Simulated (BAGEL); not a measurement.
# HF/6-31G(d) (density fitting with cc-pvqz-jkfit, spherical functions) run of CH5FGeO (SMILES [CH3][GeH]([OH])[F])

What is the energy change on altering one bond length of CH5FGeO at HF/6-31G* (density fitting with cc-pvqz-jkfit, spherical functions)? 

Program for the calculation: BAGEL 1.2.2.

2 further runs of the same task are left out: 1 that didn't finish, 1 set aside as unsound or not needed.

## (1) The molecule

CH5FGeO: 9 atoms, total charge 0, spin state singlet. SMILES: `[CH3][GeH]([OH])[F]`. The coordinates come from a PBE0-D4/def2-TZVP relaxation. This is one conformer, not always the lowest.

Bond lengths: C1–Ge2 1.923 Å, Ge2–O3 1.766 Å, Ge2–F4 1.745 Å, C1–H5 1.090 Å, C1–H6 1.091 Å, C1–H7 1.090 Å, Ge2–H8 1.538 Å, O3–H9 0.960 Å. Some angles: C1–Ge2–O3 107.0°, C1–Ge2–F4 108.4°, O3–Ge2–F4 106.8°, C1–Ge2–H8 118.4°, O3–Ge2–H8 111.2°, F4–Ge2–H8 104.4°, Ge2–C1–H5 108.9°, Ge2–C1–H6 110.1°, Ge2–C1–H7 110.2°, Ge2–O3–H9 113.6°.

## (2) The energy at HF/6-31G(d) (density fitting with cc-pvqz-jkfit, spherical functions)

Contents of input.json:

```json
{ "bagel" : [

{
  "title" : "molecule",
  "basis" : "6-31gs.json",
  "df_basis" : "cc-pvqz-jkfit",
  "angstrom" : "true",
  "geometry" : [
    { "atom" : "C", "xyz" : [      -0.669000,       0.976900,      -0.584200 ] },
    { "atom" : "Ge", "xyz" : [       0.088300,      -0.643700,       0.121500 ] },
    { "atom" : "O", "xyz" : [       1.270000,      -0.170700,       1.345500 ] },
    { "atom" : "F", "xyz" : [       0.974400,      -1.438600,      -1.153800 ] },
    { "atom" : "H", "xyz" : [       0.138900,       1.624900,      -0.924600 ] },
    { "atom" : "H", "xyz" : [      -1.237900,       1.493500,       0.189700 ] },
    { "atom" : "H", "xyz" : [      -1.327100,       0.751300,      -1.423500 ] },
    { "atom" : "H", "xyz" : [      -0.865500,      -1.725100,       0.656800 ] },
    { "atom" : "H", "xyz" : [       1.716500,      -0.914700,       1.755500 ] }
  ]
},

{ "title" : "hf" },

{ "title" : "print", "file" : "orbitals.molden", "orbitals" : "true" }

]}
```

The basis set 6-31G* is read from a file made from the Basis Set Exchange's data (not shown).

On the command line:

```bash
$ BAGEL_NUM_THREADS=1 BAGEL input.json > input.out
```

The program printed:

```text
* using 1 threads per process

  ===============================================================
  ===============================================================

  *** Geometry ***

  { "atom" : "C", "xyz" : [     -1.264227,      1.846073,     -1.103978 ] },
  { "atom" : "Ge", "xyz" : [      0.166863,     -1.216417,      0.229602 ] },
  { "atom" : "O", "xyz" : [      2.399952,     -0.322576,      2.542627 ] },
  { "atom" : "F", "xyz" : [      1.841349,     -2.718560,     -2.180366 ] },
  { "atom" : "H", "xyz" : [      0.262483,      3.070616,     -1.747241 ] },
  { "atom" : "H", "xyz" : [     -2.339292,      2.822306,      0.358481 ] },
  { "atom" : "H", "xyz" : [     -2.507856,      1.419751,     -2.690025 ] },
  { "atom" : "H", "xyz" : [     -1.635558,     -3.259967,      1.241172 ] },
  { "atom" : "H", "xyz" : [      3.243715,     -1.728532,      3.317414 ] },

  Number of auxiliary basis functions:      791

  Since a DF basis is specified, we compute 2- and 3-index integrals:
    o Being stored without compression. Storage requirement is 0.045 GB

  Number of basis functions:       84
  Number of electrons      :       60

    * METHOD: MOLECULE                             0.53

  *** RHF ***

  === Nuclear Repulsion ===
   316.9900084177

      * DIIS with orbital gradients will be used.

  === RHF iteration (6-31gs.json) ===
      0      -2289.92583312          0.02266763           0.12
      1      -2290.10105545          0.01494070           0.11
      2      -2290.21256892          0.00142227           0.12
      3      -2290.21398633          0.00051283           0.11
      4      -2290.21413282          0.00008197           0.11
      5      -2290.21414021          0.00003108           0.11
      6      -2290.21414100          0.00001333           0.11
      7      -2290.21414121          0.00000242           0.11
      8      -2290.21414122          0.00000106           0.11
      9      -2290.21414122          0.00000036           0.11
     10      -2290.21414122          0.00000011           0.11
     11      -2290.21414122          0.00000005           0.13
     12      -2290.21414122          0.00000002           0.12
     13      -2290.21414122          0.00000001           0.11
    * SCF iteration converged.

    * Permanent dipole moment:
           (    0.705001,    -0.008230,    -0.425807) a.u.

    * METHOD: HF                                   1.87

    * METHOD: PRINT                                0.01

  ===============================================================
```

Run time: 2.7 s. Hardware: 1 thread of Intel Xeon 6975P-C (Granite Rapids), shared host; peak memory 0.19 GiB.

## (3) The distorted shape, same level

Contents of hf.json:

```json
{ "bagel": [

{
  "title": "molecule",
  "basis": "6-31gs.json",
  "df_basis": "cc-pvqz-jkfit",
  "angstrom": true,
  "geometry": [
    { "atom": "C", "xyz": [      -1.377892,       1.612831,       0.436057 ] },
    { "atom": "Ge", "xyz": [      -0.620592,      -0.007769,       1.141757 ] },
    { "atom": "O", "xyz": [       0.561108,       0.465231,       2.365757 ] },
    { "atom": "F", "xyz": [       0.974400,      -1.438600,      -1.153800 ] },
    { "atom": "H", "xyz": [      -0.569992,       2.260831,       0.095657 ] },
    { "atom": "H", "xyz": [      -1.946792,       2.129431,       1.209957 ] },
    { "atom": "H", "xyz": [      -2.035992,       1.387231,      -0.403243 ] },
    { "atom": "H", "xyz": [      -1.574392,      -1.089169,       1.677057 ] },
    { "atom": "H", "xyz": [       1.007608,      -0.278769,       2.775757 ] }
  ]
},

{
  "title": "hf"
},

{
  "title": "print",
  "file": "orbitals.molden",
  "orbitals": true
}

]}
```

The basis set 6-31G* is read from a file made from the Basis Set Exchange's data (not shown).

On the command line:

```bash
$ BAGEL_NUM_THREADS=1 BAGEL hf.json > hf.out
```

The program printed:

```text
* using 1 threads per process

  ===============================================================
  ===============================================================

  *** Geometry ***

  { "atom" : "C", "xyz" : [     -2.603839,      3.047809,      0.824028 ] },
  { "atom" : "Ge", "xyz" : [     -1.172749,     -0.014681,      2.157608 ] },
  { "atom" : "O", "xyz" : [      1.060340,      0.879159,      4.470633 ] },
  { "atom" : "F", "xyz" : [      1.841349,     -2.718560,     -2.180366 ] },
  { "atom" : "H", "xyz" : [     -1.077129,      4.272351,      0.180766 ] },
  { "atom" : "H", "xyz" : [     -3.678904,      4.024041,      2.286487 ] },
  { "atom" : "H", "xyz" : [     -3.847467,      2.621487,     -0.762019 ] },
  { "atom" : "H", "xyz" : [     -2.975170,     -2.058231,      3.169178 ] },
  { "atom" : "H", "xyz" : [      1.904103,     -0.526797,      5.245421 ] },

  Number of auxiliary basis functions:      791

  Since a DF basis is specified, we compute 2- and 3-index integrals:
    o Being stored without compression. Storage requirement is 0.045 GB

  Number of basis functions:       84
  Number of electrons      :       60

    * METHOD: MOLECULE                             0.53

  *** RHF ***

  === Nuclear Repulsion ===
   269.3616385219

      * DIIS with orbital gradients will be used.

  === RHF iteration (6-31gs.json) ===
      0      -2289.62558602          0.02349640           0.13
      1      -2289.60534240          0.02465190           0.12
      2      -2289.99714232          0.00419838           0.13
      3      -2290.00905735          0.00144653           0.12
      4      -2290.01054435          0.00027500           0.11
      5      -2290.01063665          0.00010951           0.12
      6      -2290.01064952          0.00003345           0.11
      7      -2290.01065197          0.00001357           0.11
      8      -2290.01065238          0.00000575           0.12
      9      -2290.01065245          0.00000361           0.11
     10      -2290.01065248          0.00000183           0.12
     11      -2290.01065249          0.00000106           0.13
     12      -2290.01065250          0.00000058           0.12
     13      -2290.01065250          0.00000030           0.12
     14      -2290.01065250          0.00000014           0.12
     15      -2290.01065250          0.00000008           0.12
     16      -2290.01065250          0.00000004           0.12
     17      -2290.01065250          0.00000002           0.12
     18      -2290.01065250          0.00000001           0.12
     19      -2290.01065250          0.00000001           0.12
    * SCF iteration converged.

    * Permanent dipole moment:
           (    2.205325,    -1.486781,    -2.549239) a.u.

    * METHOD: HF                                   2.60

    * METHOD: PRINT                                0.01

  ===============================================================
```

Wall time 3.6 s (1 thread of Intel Xeon 6975P-C (Granite Rapids), shared host); peak memory 0.19 GiB.

## (4) Results

Level: HF/6-31G* (density fitting with cc-pvqz-jkfit, spherical functions).

```
                                                          quantity           value
                                         first shape: total energy  -2290.21414 Eh
                                        first shape: dipole moment          2.09 D
                                          first shape: HOMO energy       -12.38 eV
                                          first shape: LUMO energy         4.13 eV
                                        first shape: HOMO–LUMO gap        16.52 eV
                                     distorted shape: total energy  -2290.01065 Eh
                                    distorted shape: dipole moment          9.36 D
                                      distorted shape: HOMO energy        -9.45 eV
                                      distorted shape: LUMO energy        -0.45 eV
                                    distorted shape: HOMO–LUMO gap         9.00 eV
energy change with the Ge2–F4 bond stretched from 1.745 to 3.140 Å        5.537 eV
```

What this shows: One bond (distorted shape) is far stretched, which a spin-restricted single reference describes badly; a broken-symmetry solution may lie lower. With the Ge2–F4 bond stretched from 1.745 to 3.140 Å the energy rises by 5.54 eV (128 kcal/mol). The first shape isn't relaxed at this level, so the change isn't measured from a minimum. A restricted reference can't describe the breaking bond well at this length.
